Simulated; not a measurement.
Task: a single point in a Gaussian basis of C2H7ISi, SMILES C[SiH2]CI, with the Python package of the program (0.2.0). Give the script and its output. Level of theory: RPA, def2-SVP basis, multiplicity 1.

The script reads `c2h7isi.xyz`:
```text
11

C    -0.90550    1.20620    0.08400
Si    0.30680    0.11100   -0.66010
C     0.80810   -1.23500    0.48400
I    -0.71370   -2.56200    0.77810
H    -0.59750    1.67220    0.99710
H    -1.17250    2.09550   -0.60980
H    -1.86890    0.73410    0.27710
H     1.54650    0.94080   -1.01040
H    -0.18640   -0.42790   -1.90070
H     1.69830   -1.77580    0.10310
H     1.15000   -0.81620    1.47810
```

`c2h7isi_energy.py`:
```python
'''Single point of C2H7ISi in a Gaussian basis.'''

from pathlib import Path

import dft

c2h7isi = dft.Crystal.molecule_from_extxyz('c2h7isi.xyz')

calc = c2h7isi.calculation().basis(gaussian='def2-SVP').correlation('rpa').orbitals()
res = calc.run(runs_dir='runs')
data = res.report

print(f'E = {data["free_energy_ev"]:.6f} eV = {data["free_energy_ev"] / 27.211386246:.7f} Ha')
print('converged:', data['converged'], ' doubts:', data['published_state_doubts'] or 'none')

print('correlation energy', round(data['free_energy_ev'] - data['reference_energy_ev'], 5), 'eV')
cluster = data['correlation'].get('coupled_cluster')
if cluster:
    print('cycles', cluster['cycles'], ' T1 diagnostic', round(cluster['t1_diagnostic'], 4), ' largest double', round(cluster['largest_double'], 4))

state = data['mean_field']['state']
print(f'mean field: {state["energy"]["hartree"]:.7f} Ha, <S^2> = {abs(state["spin_squared"]):.4f}, stability: {state.get("stability", {}).get("kind")}')

lines = Path(data['orbitals_path']).read_text().splitlines()
field_of = lambda key: [line.split('=')[1].strip() for line in lines if line.startswith(key)]
orbitals = [(27.211386 * float(e), s, float(n)) for e, s, n in zip(field_of('Ene='), field_of('Spin='), field_of('Occup='))]
homo = max(e for e, _, n in orbitals if n > 0.5)
lumo = min(e for e, _, n in orbitals if n < 0.5)
for e, spin, n in sorted(orbitals):
    if homo - 15 < e < lumo + 5:
        print(f'{spin:6s} {e:10.3f} eV  occupation {n:.0f}')
```

`python c2h7isi_energy.py` gives:
```text
E = -18118.925716 eV = -665.8582386 Ha
converged: True  doubts: none
correlation energy -16.83473 eV
mean field: -665.2395738 Ha, <S^2> = 0.0000, stability: minimum
Alpha     -22.695 eV  occupation 2
Alpha     -18.753 eV  occupation 2
Alpha     -16.323 eV  occupation 2
Alpha     -15.632 eV  occupation 2
Alpha     -15.157 eV  occupation 2
Alpha     -14.046 eV  occupation 2
Alpha     -13.004 eV  occupation 2
Alpha     -12.947 eV  occupation 2
Alpha     -12.140 eV  occupation 2
Alpha      -9.862 eV  occupation 2
Alpha      -9.692 eV  occupation 2
Alpha       3.153 eV  occupation 0
Alpha       4.560 eV  occupation 0
Alpha       5.073 eV  occupation 0
Alpha       5.738 eV  occupation 0
Alpha       6.066 eV  occupation 0
Alpha       6.275 eV  occupation 0
Alpha       6.809 eV  occupation 0
Alpha       6.981 eV  occupation 0
Alpha       7.261 eV  occupation 0
```

Caveats:
- Total energies depend on the basis set; only differences at equal settings carry meaning.
- The geometry is a force-field or estimated start, not a minimum of this method, and the basis set is short of its limit.
- def2 sets replace the cores of elements past krypton by effective core potentials.
- Alpha marks a spatial orbital of a restricted run, filled by both spins.
- Levels such as HOMO and LUMO are orbital energies: in Hartree-Fock the gap is too wide and the LUMO hangs on the basis.
- Inner cores stay frozen; a filled d shell under the valence of the heavier atoms is correlated with it.
- S² is that of the Hartree-Fock reference.
- The whole script took 3 s on 1 thread of Intel(R) Xeon(R) 6975P-C (Granite Rapids) (shared host), peak memory 0.28 GiB.

(Lines on the test bed's own set-up are left out of the output.)
